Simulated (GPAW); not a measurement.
# Zr3MoC (Pm-3m) in GPAW: further runs

Aim: see how the results for Zr3MoC move with the level of theory and the settings. Levels: BLYP, PBE. Tasks: relaxation of cell and atoms.

Everything below comes from runs of GPAW 26.7.0. Logs are shortened: lines on timing, memory, paths and dates and some standing lists are left out, and cuts for length are marked. The log counts tension as positive stress, the text compression.

### Step 1. The structure

Symmetry: Pm-3m, No. 221, cubic system. The conventional cell has a = 4.943 Å, b = 4.943 Å, c = 4.943 Å, α = 90.00°, β = 90.00°, γ = 90.00°. Around Zr (site symmetry 4/mmm) lie 2 Mo at 2.47 Å. Mo (site symmetry m-3m) has 6 Zr at 2.47 Å as nearest neighbours. C (site symmetry m-3m) is surrounded by 12 Zr at 3.49 Å.

The cell was built by a generator and needn't be a form met in nature.

### Step 2. Relaxation of cell and atoms, BLYP

run.py reads:

```python
from ase.filters import FrechetCellFilter
from ase.io import read, write
from ase.optimize import BFGS
from gpaw import GPAW, PW, setup_paths

setup_paths.insert(0, '.')

atoms = read('POSCAR')

calc = GPAW(mode=PW(800),
            xc='BLYP',
            kpts={'size': (5, 5, 5), 'gamma': True},
            occupations={'name': 'fermi-dirac', 'width': 0.05},
            nbands=49,
            convergence={'density': 1e-05, 'forces': 0.0001},
            eigensolver='davidson',
            maxiter=150,
            txt='gpaw.txt')
atoms.calc = calc
opt = BFGS(FrechetCellFilter(atoms), trajectory='relax.traj', logfile='-')
done = opt.run(fmax=0.02, steps=60)
calc.write('gs.gpw')
write('result.traj', atoms)
print('Converged:', done)
print('Cell:', atoms.cell.cellpar().round(4))
print('Volume:', round(atoms.get_volume(), 4))
print(atoms.get_scaled_positions().round(5))
```

POSCAR reads:

```
Zr3MoC
1.0
    4.9425100000      0.0000000000      0.0000000000
    0.0000000000      4.9425100000      0.0000000000
    0.0000000000      0.0000000000      4.9425100000
Zr Mo C
3 1 1
Direct
    0.5000000000      0.0000000000      0.0000000000
    0.0000000000      0.5000000000      0.0000000000
    0.0000000000      0.0000000000      0.5000000000
    0.0000000000      0.0000000000      0.0000000000
    0.5000000000      0.5000000000      0.5000000000
```

Potentials or basis: PAW data sets generated in the run's folder for this functional, pw.

Run with:

```sh
$ gpaw-setup -f BLYP C Mo Zr
$ OMP_NUM_THREADS=1 python run.py
```

gpaw.txt:

```text
__  _  _
 | _ |_)|_||  |
 |__||  | ||/\| - 26.7.0

Input parameters:
  mode=PW(ecut=800.0),
  convergence={'density': 1e-05, 'forces': 0.0001},
  eigensolver=Davidson(niter=2),
  kpts=MonkhorstPack(size=(5, 5, 5), gamma=True),
  maxiter=150,
  nbands=49,
  occupations=Occupations(name='fermi-dirac', width=0.05),
  xc=XC(name='BLYP')

Diagonalizing LCAO Hamiltonian
Converting LCAO to pw mode
    .-----------.
   /|           |
  / |           |
 *  |           |
 |  |           |
 |  |   C       |
 Zr .-----------.
 | /           /
 |/r          /
 Mo----Zr----*

Atoms  # Å, Bohr magnetons
|   | symbol |        x |        y |        z |    initial magnetic moments |
|---|--------|----------|----------|----------|-----------------------------|
| 0 |     Zr | 2.471255 | 0.000000 | 0.000000 | ( 0.0000,  0.0000,  0.0000) |
| 1 |     Zr | 0.000000 | 2.471255 | 0.000000 | ( 0.0000,  0.0000,  0.0000) |
| 2 |     Zr | 0.000000 | 0.000000 | 2.471255 | ( 0.0000,  0.0000,  0.0000) |
| 3 |     Mo | 0.000000 | 0.000000 | 0.000000 | ( 0.0000,  0.0000,  0.0000) |
| 4 |      C | 2.471255 | 2.471255 | 2.471255 | ( 0.0000,  0.0000,  0.0000) |

Unit cell  # Å
| periodic |        x |        y |        z |  lengths |    angles |
|----------|----------|----------|----------|----------|-----------|
|      yes | 4.942510 | 0.000000 | 0.000000 | 4.942510 | 90.000000 |
|      yes | 0.000000 | 4.942510 | 0.000000 | 4.942510 | 90.000000 |
|      yes | 0.000000 | 0.000000 | 4.942510 | 4.942510 | 90.000000 |

Number of symmetries: 48
Symmetry operations  # r_c * U_cc + t_c -> r_c
|    | kind |            matrix            |
|----|------|------------------------------|
|  0 |  E   |  1, 0, 0,  0, 1, 0,  0, 0, 1 |
|  1 |  σ   |  1, 0, 0,  0, 1, 0,  0, 0,-1 |
|  2 |  σ   |  1, 0, 0,  0, 0, 1,  0, 1, 0 |
|  3 |  C4  |  1, 0, 0,  0, 0, 1,  0,-1, 0 |
|  4 |  C4  |  1, 0, 0,  0, 0,-1,  0, 1, 0 |
|  5 |  σ   |  1, 0, 0,  0, 0,-1,  0,-1, 0 |
|  6 |  σ   |  1, 0, 0,  0,-1, 0,  0, 0, 1 |
|  7 |  C2  |  1, 0, 0,  0,-1, 0,  0, 0,-1 |
|  8 |  σ   |  0, 1, 0,  1, 0, 0,  0, 0, 1 |
|  9 |  C2  |  0, 1, 0,  1, 0, 0,  0, 0,-1 |
| 10 |  C3  |  0, 1, 0,  0, 0, 1,  1, 0, 0 |
| 11 |  S6  |  0, 1, 0,  0, 0, 1, -1, 0, 0 |
| 12 |  S6  |  0, 1, 0,  0, 0,-1,  1, 0, 0 |
| 13 |  C3  |  0, 1, 0,  0, 0,-1, -1, 0, 0 |
[... 183 lines left out ...]
convergence criteria:
- Maximum integral of absolute [dens]ity change: 1e-05 electrons / valence electron
- Maximum change in the atomic [forces] across last 2 cycles: 0.0001 eV/Ang OR
Maximum error relative to the maximum force is below inf
- Maximum [total energy] change in last 3 cyles: 0.0005 eV / valence electron
- Maximum integral of absolute [eigenst]ate change: 4e-08 eV^2 / valence electron
maximum number of iterations: 150

SCF iterations
|iter     | |      energy | eigst |  dens |force |
|---------|-|-------------|-------|-------|------|
|iter:   1| |  -30.947279 | +0.38 |       |      |
|iter:   2| |  -30.312821 | -0.51 | -1.00 |      |
|iter:   3| |  -28.984124 | -1.18 | -1.08 |      |
|iter:   4| |  -28.885324 | -1.68 | -1.38 |      |
|iter:   5| |  -28.708062 | -2.21 | -1.63 |      |
|iter:   6| |  -28.708401 | -2.60 | -1.91 |      |
|iter:   7| |  -28.719173c| -3.08 | -2.22 |      |
|iter:   8| |  -28.717022c| -3.51 | -2.62 |      |
|iter:   9| |  -28.717252c| -4.41 | -3.19 |      |
|iter:  10| |  -28.717157c| -4.96 | -3.64 |      |
|iter:  11| |  -28.717183c| -5.66 | -4.05 |      |
|iter:  12| |  -28.717192c| -6.39 | -4.65 |      |
|iter:  13| |  -28.717193c| -7.08 | -5.41c|      |
|iter:  14| |  -28.717193c| -7.75c| -6.02c|      |
|iter:  15| |  -28.717193c| -8.43c| -6.49c|-29.38c|

Converged in 15 steps
Energy contributions relative to reference atoms: (reference = -404900.075660)

Energy contributions:
  Kinetic:          14.430666
  Coulomb:         -14.940668
  Zero:              0.789048
  External:          0.000000
  Xc:              -28.965923
  Entropy:          -0.060632
  Spinorbit:         0.000000
  ----------------------------
  Free energy:     -28.747509
  Extrapolated:    -28.717193
[... 31 lines left out ...]
Stress tensor  # eV/Ang^3
|         x |         y |         z |
|-----------|-----------|-----------|
| -0.021246 |  0.000000 |  0.000000 |
|  0.000000 | -0.021246 |  0.000000 |
|  0.000000 |  0.000000 | -0.021246 |

Forces  # eV/Ang
|        x |        y |       z |
|----------|----------|---------|
|  0.00000 |  0.00000 | 0.00000 |  # Zr   0
|  0.00000 |  0.00000 | 0.00000 |  # Zr   1
|  0.00000 |  0.00000 | 0.00000 |  # Zr   2
| -0.00000 |  0.00000 | 0.00000 |  # Mo   3
|  0.00000 | -0.00000 | 0.00000 |  # C    4

Interpolating wave functions to new cell
    .-----------.
   /|           |
  / |           |
 *  |           |
 |  |           |
 |  |    C      |
 Zr .-----------.
 | Zr          /
 |/           /
 Mo----Zr----*

Atoms  # Å, Bohr magnetons
|   | symbol |         x |        y |        z |    initial magnetic moments |
|---|--------|-----------|----------|----------|-----------------------------|
| 0 |     Zr |  2.474880 | 0.000000 | 0.000000 | ( 0.0000,  0.0000,  0.0000) |
| 1 |     Zr |  0.000000 | 2.474880 | 0.000000 | ( 0.0000,  0.0000,  0.0000) |
| 2 |     Zr |  0.000000 | 0.000000 | 2.474880 | ( 0.0000,  0.0000,  0.0000) |
| 3 |     Mo | -0.000000 | 0.000000 | 0.000000 | ( 0.0000,  0.0000,  0.0000) |
| 4 |      C |  2.474880 | 2.474880 | 2.474880 | ( 0.0000,  0.0000,  0.0000) |

Unit cell  # Å
| periodic |        x |        y |        z |  lengths |    angles |
|----------|----------|----------|----------|----------|-----------|
|      yes | 4.949760 | 0.000000 | 0.000000 | 4.949760 | 90.000000 |
|      yes | 0.000000 | 4.949760 | 0.000000 | 4.949760 | 90.000000 |
|      yes | 0.000000 | 0.000000 | 4.949760 | 4.949760 | 90.000000 |

Number of symmetries: 48
Symmetry operations  # r_c * U_cc + t_c -> r_c
|    | kind |            matrix            |
|----|------|------------------------------|
|  0 |  E   |  1, 0, 0,  0, 1, 0,  0, 0, 1 |
|  1 |  σ   |  1, 0, 0,  0, 1, 0,  0, 0,-1 |
|  2 |  σ   |  1, 0, 0,  0, 0, 1,  0, 1, 0 |
|  3 |  C4  |  1, 0, 0,  0, 0, 1,  0,-1, 0 |
|  4 |  C4  |  1, 0, 0,  0, 0,-1,  0, 1, 0 |
|  5 |  σ   |  1, 0, 0,  0, 0,-1,  0,-1, 0 |
|  6 |  σ   |  1, 0, 0,  0,-1, 0,  0, 0, 1 |
|  7 |  C2  |  1, 0, 0,  0,-1, 0,  0, 0,-1 |
|  8 |  σ   |  0, 1, 0,  1, 0, 0,  0, 0, 1 |
|  9 |  C2  |  0, 1, 0,  1, 0, 0,  0, 0,-1 |
| 10 |  C3  |  0, 1, 0,  0, 0, 1,  1, 0, 0 |
| 11 |  S6  |  0, 1, 0,  0, 0, 1, -1, 0, 0 |
| 12 |  S6  |  0, 1, 0,  0, 0,-1,  1, 0, 0 |
| 13 |  C3  |  0, 1, 0,  0, 0,-1, -1, 0, 0 |
[... 183 lines left out ...]
convergence criteria:
- Maximum integral of absolute [dens]ity change: 1e-05 electrons / valence electron
- Maximum change in the atomic [forces] across last 2 cycles: 0.0001 eV/Ang OR
Maximum error relative to the maximum force is below inf
- Maximum [total energy] change in last 3 cyles: 0.0005 eV / valence electron
- Maximum integral of absolute [eigenst]ate change: 4e-08 eV^2 / valence electron
maximum number of iterations: 150

SCF iterations
|iter     | |      energy | eigst |  dens |force |
|---------|-|-------------|-------|-------|------|
|iter:   1| |  -28.732561 |       |       |      |
|iter:   2| |  -28.730970 | -3.90 | -2.51 |      |
|iter:   3| |  -28.728343c| -4.24 | -2.58 |      |
|iter:   4| |  -28.727937c| -4.48 | -2.96 |      |
|iter:   5| |  -28.727872c| -5.65 | -3.24 |      |
|iter:   6| |  -28.727901c| -6.24 | -3.54 |      |
|iter:   7| |  -28.728025c| -6.28 | -3.66 |      |
|iter:   8| |  -28.727986c| -6.51 | -4.01 |      |
|iter:   9| |  -28.727991c| -7.65c| -4.60 |      |
|iter:  10| |  -28.727990c| -8.55c| -5.35c|      |
|iter:  11| |  -28.727990c| -9.37c| -5.82c|-28.33c|

Converged in 11 steps
Energy contributions relative to reference atoms: (reference = -404900.075660)

Energy contributions:
  Kinetic:          13.414104
  Coulomb:         -14.179708
  Zero:              0.793596
  External:          0.000000
  Xc:              -28.725573
  Entropy:          -0.060817
  Spinorbit:         0.000000
  ----------------------------
  Free energy:     -28.758399
  Extrapolated:    -28.727990
[... 31 lines left out ...]
Stress tensor  # eV/Ang^3
|         x |         y |         z |
|-----------|-----------|-----------|
| -0.019058 |  0.000000 |  0.000000 |
|  0.000000 | -0.019058 |  0.000000 |
|  0.000000 |  0.000000 | -0.019058 |

Forces  # eV/Ang
|        x |        y |        z |
|----------|----------|----------|
| -0.00000 |  0.00000 |  0.00000 |  # Zr   0
|  0.00000 | -0.00000 |  0.00000 |  # Zr   1
|  0.00000 |  0.00000 | -0.00000 |  # Zr   2
|  0.00000 |  0.00000 |  0.00000 |  # Mo   3
|  0.00000 | -0.00000 | -0.00000 |  # C    4

Interpolating wave functions to new cell

               C
       Zr

         Zr
       Mo    Zr

Atoms  # Å, Bohr magnetons
|   | symbol |         x |         y |         z |    initial magnetic moments |
|---|--------|-----------|-----------|-----------|-----------------------------|
| 0 |     Zr |  2.508105 |  0.000000 | -0.000000 | ( 0.0000,  0.0000,  0.0000) |
| 1 |     Zr |  0.000000 |  2.508105 | -0.000000 | ( 0.0000,  0.0000,  0.0000) |
| 2 |     Zr | -0.000000 | -0.000000 |  2.508105 | ( 0.0000,  0.0000,  0.0000) |
| 3 |     Mo |  0.000000 | -0.000000 |  0.000000 | ( 0.0000,  0.0000,  0.0000) |
| 4 |      C |  2.508105 |  2.508105 |  2.508105 | ( 0.0000,  0.0000,  0.0000) |

Unit cell  # Å
| periodic |         x |         y |         z |  lengths |    angles |
|----------|-----------|-----------|-----------|----------|-----------|
|      yes |  5.016211 |  0.000000 |  0.000000 | 5.016211 | 90.000000 |
|      yes | -0.000000 |  5.016211 | -0.000000 | 5.016211 | 90.000000 |
|      yes | -0.000000 | -0.000000 |  5.016211 | 5.016211 | 90.000000 |

Number of symmetries: 48
Symmetry operations  # r_c * U_cc + t_c -> r_c
|    | kind |            matrix            |
|----|------|------------------------------|
|  0 |  E   |  1, 0, 0,  0, 1, 0,  0, 0, 1 |
|  1 |  σ   |  1, 0, 0,  0, 1, 0,  0, 0,-1 |
|  2 |  σ   |  1, 0, 0,  0, 0, 1,  0, 1, 0 |
|  3 |  C4  |  1, 0, 0,  0, 0, 1,  0,-1, 0 |
|  4 |  C4  |  1, 0, 0,  0, 0,-1,  0, 1, 0 |
|  5 |  σ   |  1, 0, 0,  0, 0,-1,  0,-1, 0 |
|  6 |  σ   |  1, 0, 0,  0,-1, 0,  0, 0, 1 |
|  7 |  C2  |  1, 0, 0,  0,-1, 0,  0, 0,-1 |
|  8 |  σ   |  0, 1, 0,  1, 0, 0,  0, 0, 1 |
|  9 |  C2  |  0, 1, 0,  1, 0, 0,  0, 0,-1 |
| 10 |  C3  |  0, 1, 0,  0, 0, 1,  1, 0, 0 |
| 11 |  S6  |  0, 1, 0,  0, 0, 1, -1, 0, 0 |
| 12 |  S6  |  0, 1, 0,  0, 0,-1,  1, 0, 0 |
| 13 |  C3  |  0, 1, 0,  0, 0,-1, -1, 0, 0 |
[... 183 lines left out ...]
convergence criteria:
- Maximum integral of absolute [dens]ity change: 1e-05 electrons / valence electron
- Maximum change in the atomic [forces] across last 2 cycles: 0.0001 eV/Ang OR
Maximum error relative to the maximum force is below inf
- Maximum [total energy] change in last 3 cyles: 0.0005 eV / valence electron
- Maximum integral of absolute [eigenst]ate change: 4e-08 eV^2 / valence electron
maximum number of iterations: 150

SCF iterations
|iter     | |      energy | eigst |  dens |force |
|---------|-|-------------|-------|-------|------|
|iter:   1| |  -29.054498 |       |       |      |
|iter:   2| |  -28.966833 | -1.98 | -1.58 |      |
|iter:   3| |  -28.785872 | -2.23 | -1.63 |      |
|iter:   4| |  -28.774956 | -2.63 | -2.03 |      |
|iter:   5| |  -28.764467c| -3.63 | -2.17 |      |
|iter:   6| |  -28.770274c| -4.38 | -2.56 |      |
|iter:   7| |  -28.775600c| -4.29 | -2.71 |      |
|iter:   8| |  -28.775144c| -4.52 | -2.97 |      |
|iter:   9| |  -28.775214c| -5.59 | -3.50 |      |
|iter:  10| |  -28.775207c| -6.40 | -4.23 |      |
|iter:  11| |  -28.775204c| -7.24 | -4.74 |      |
|iter:  12| |  -28.775204c| -7.87c| -5.16c|      |
|iter:  13| |  -28.775205c| -8.59c| -5.64c|-28.84c|
[... 46 lines left out ...]
Stress tensor  # eV/Ang^3
|         x |         y |         z |
|-----------|-----------|-----------|
| -0.000583 |  0.000000 |  0.000000 |
|  0.000000 | -0.000583 |  0.000000 |
|  0.000000 |  0.000000 | -0.000583 |

Forces  # eV/Ang
|        x |        y |        z |
|----------|----------|----------|
| -0.00000 |  0.00000 |  0.00000 |  # Zr   0
|  0.00000 | -0.00000 |  0.00000 |  # Zr   1
|  0.00000 |  0.00000 | -0.00000 |  # Zr   2
|  0.00000 |  0.00000 |  0.00000 |  # Mo   3
| -0.00000 |  0.00000 |  0.00000 |  # C    4

# Writing to gs.gpw (mode='')
```

It took 4.1 min on 1 thread of Arm Neoverse V1, shared host; peak memory 0.36 GiB.

What came out:

```yaml
Free_energy: -28.8070 eV
Relaxed_volume: 25.24 Å³/atom
Relaxed_cell: a = 5.016 Å, b = 5.016 Å, c = 5.016 Å, α = 90.00°, β = 90.00°, γ = 90.00°
Space_group_after_relaxing_to_0.05_Å: Pm-3m (No. 221)
Energy_gained_by_relaxing: 11.6 meV/atom
Ionic_steps: 3
Pressure_after_relaxing: 0.1 GPa
Band_gap_on_the_k_mesh: none (metal or under the smearing width)
```

The path:
| step | energy change (eV) | largest force (eV/Å) | pressure (GPa) | volume (Å³) |
| --- | --- | --- | --- | --- |
| 1 | 0.0000 | 0.0000 | 3.40 | 120.74 |
| 2 | -0.0108 | 0.0000 | 3.05 | 121.27 |
| 3 | -0.0580 | 0.0000 | 0.09 | 126.22 |

Final structure:
```yaml
crystal:
  lattice:
    - [5.01621, 0.00000, 0.00000]
    - [0.00000, 5.01621, 0.00000]
    - [0.00000, 0.00000, 5.01621]
  atoms:
    - { symbol: Zr, position: [0.50000, 0.00000, 0.00000] }
    - { symbol: Zr, position: [0.00000, 0.50000, 0.00000] }
    - { symbol: Zr, position: [0.00000, 0.00000, 0.50000] }
    - { symbol: Mo, position: [0.00000, 0.00000, 0.00000] }
    - { symbol: C, position: [0.50000, 0.50000, 0.50000] }
```

Levels at points of the mesh, in eV from the Fermi level:
```tsv
k point	band 25	band 26	band 27	band 28	band 29	band 30
(0.00, 0.00, 0.00)	-0.77	-0.47	-0.36	-0.36	-0.36	1.62
```

Caveat: the real-space grid changes only in steps as the cell moves.

### Step 3. Relaxation of cell and atoms, PBE

run.py reads:

```python
from ase import Atoms
from ase.filters import FrechetCellFilter
from ase.io import write
from ase.optimize import BFGS
from gpaw import GPAW, PW

atoms = Atoms(['Zr', 'Zr', 'Zr', 'Mo', 'C'],
              cell=[[4.94251, 0.0, 0.0],
                    [0.0, 4.94251, 0.0],
                    [0.0, 0.0, 4.94251]],
              scaled_positions=[[0.5, 0.0, 0.0],
                                [0.0, 0.5, 0.0],
                                [0.0, 0.0, 0.5],
                                [0.0, 0.0, 0.0],
                                [0.5, 0.5, 0.5]],
              pbc=True)

calc = GPAW(mode=PW(800),
            xc='PBE',
            kpts={'size': (5, 5, 5), 'gamma': True},
            occupations={'name': 'fermi-dirac', 'width': 0.05},
            nbands=49,
            convergence={'density': 1e-05, 'forces': 0.0001},
            maxiter=150,
            txt='gpaw.txt')
atoms.calc = calc
opt = BFGS(FrechetCellFilter(atoms), trajectory='relax.traj', logfile='-')
done = opt.run(fmax=0.02, steps=60)
calc.write('gs.gpw')
write('result.traj', atoms)
print('Converged:', done)
print('Cell:', atoms.cell.cellpar().round(4))
print('Volume:', round(atoms.get_volume(), 4))
print(atoms.get_scaled_positions().round(5))
```

Potentials or basis: GPAW PAW data sets (gpaw-data 1.2.1), pw.

Run with:

```sh
$ OMP_NUM_THREADS=1 python run.py
```

Run time: 1.8 min. Hardware: 1 thread of Intel Xeon 6975P-C (Granite Rapids), shared host; peak memory 0.37 GiB.

Results (log left out):

- Free energy: -33.3562 eV
- Relaxed volume: 24.24 Å³/atom
- Relaxed cell: a = 4.949 Å, b = 4.949 Å, c = 4.949 Å, α = 90.00°, β = 90.00°, γ = 90.00°
- Space group after relaxing (to 0.05 Å): Pm-3m (No. 221)
- Energy gained by relaxing: 0.1 meV/atom
- Ionic steps: 3
- Pressure after relaxing: 0.0 GPa
- Band gap on the k mesh: none (metal or under the smearing width)

The path:
| step | energy change (eV) | largest force (eV/Å) | pressure (GPa) | volume (Å³) |
| --- | --- | --- | --- | --- |
| 1 | 0.0000 | 0.0000 | 0.28 | 120.74 |
| 2 | -0.0001 | 0.0000 | 0.25 | 120.78 |
| 3 | -0.0004 | 0.0000 | 0.00 | 121.18 |

Final structure:
```xyz
5
Lattice="4.9486 0.0000 0.0000 0.0000 4.9486 0.0000 0.0000 0.0000 4.9486" Properties=species:S:1:pos:R:3 pbc="T T T"
Zr    2.4743    0.0000    0.0000
Zr    0.0000    2.4743    0.0000
Zr    0.0000    0.0000    2.4743
Mo    0.0000    0.0000    0.0000
C     2.4743    2.4743    2.4743
```

Levels at points of the mesh, in eV from the Fermi level:
```tsv
k point	band 25	band 26	band 27	band 28	band 29	band 30
(0.00, 0.00, 0.00)	-0.84	-0.46	-0.43	-0.43	-0.43	1.76
```

Caveat: the real-space grid changes only in steps as the cell moves.

### Step 4. Relaxation of cell and atoms, PBE, target pressure 2 GPa, at which the enthalpy is minimised

run.py reads:

```python
from ase.filters import FrechetCellFilter
from ase.io import read, write
from ase.optimize import BFGS
from ase.units import GPa
from gpaw import GPAW, PW

atoms = read('Zr3MoC.xyz')

calc = GPAW(mode=PW(800),
            xc='PBE',
            kpts={'size': (5, 5, 5), 'gamma': True},
            occupations={'name': 'fermi-dirac', 'width': 0.05},
            nbands=49,
            convergence={'density': 1e-05, 'forces': 0.0001},
            maxiter=150,
            txt='gpaw.txt')
atoms.calc = calc
opt = BFGS(FrechetCellFilter(atoms, scalar_pressure=2 * GPa), trajectory='relax.traj', logfile='-')
done = opt.run(fmax=0.02, steps=60)
calc.write('gs.gpw')
write('result.traj', atoms)
print('Converged:', done)
print('Cell:', atoms.cell.cellpar().round(4))
print('Volume:', round(atoms.get_volume(), 4))
print(atoms.get_scaled_positions().round(5))
```

Zr3MoC.xyz reads:

```xyz
5
Lattice="4.9425100000 0.0000000000 0.0000000000 0.0000000000 4.9425100000 0.0000000000 0.0000000000 0.0000000000 4.9425100000" Properties=species:S:1:pos:R:3 pbc="T T T"
Zr     2.4712550000      0.0000000000      0.0000000000
Zr     0.0000000000      2.4712550000      0.0000000000
Zr     0.0000000000      0.0000000000      2.4712550000
Mo     0.0000000000      0.0000000000      0.0000000000
C      2.4712550000      2.4712550000      2.4712550000
```

Run with:

```sh
$ OMP_NUM_THREADS=1 python run.py
```

Wall time 1.9 min (1 thread of Intel Xeon 6975P-C (Granite Rapids), shared host); peak memory 0.36 GiB.

It converged, with:

| Property | Result |
| --- | --- |
| Free energy | -33.3363 eV |
| Relaxed volume | 23.62 Å³/atom |
| Relaxed cell | a = 4.906 Å, b = 4.906 Å, c = 4.906 Å, α = 90.00°, β = 90.00°, γ = 90.00° |
| Space group after relaxing (to 0.05 Å) | Pm-3m (No. 221) |
| Energy change on relaxing (the enthalpy is what falls) | +3.8 meV/atom |
| Ionic steps | 3 |
| Pressure after relaxing | 2.0 GPa |
| Band gap on the k mesh | none (metal or under the smearing width) |

The path:
| step | energy change (eV) | largest force (eV/Å) | pressure (GPa) | volume (Å³) |
| --- | --- | --- | --- | --- |
| 1 | 0.0000 | 0.0000 | 0.28 | 120.74 |
| 2 | 0.0006 | 0.0000 | 0.45 | 120.47 |
| 3 | 0.0189 | 0.0000 | 2.03 | 118.10 |

Final structure:
```yaml
crystal:
  lattice:
    - [4.90628, 0.00000, 0.00000]
    - [0.00000, 4.90628, 0.00000]
    - [0.00000, 0.00000, 4.90628]
  atoms:
    - { symbol: Zr, position: [0.50000, 0.00000, 0.00000] }
    - { symbol: Zr, position: [0.00000, 0.50000, 0.00000] }
    - { symbol: Zr, position: [0.00000, 0.00000, 0.50000] }
    - { symbol: Mo, position: [0.00000, 0.00000, 0.00000] }
    - { symbol: C, position: [0.50000, 0.50000, 0.50000] }
```

Levels at points of the mesh, in eV from the Fermi level:
| k point | band 25 | band 26 | band 27 | band 28 | band 29 | band 30 |
| --- | --- | --- | --- | --- | --- | --- |
| (0.00, 0.00, 0.00) | -0.89 | -0.45 | -0.45 | -0.45 | -0.44 | 1.80 |

Caveat: the real-space grid changes only in steps as the cell moves.

[end of part 1 of 2]
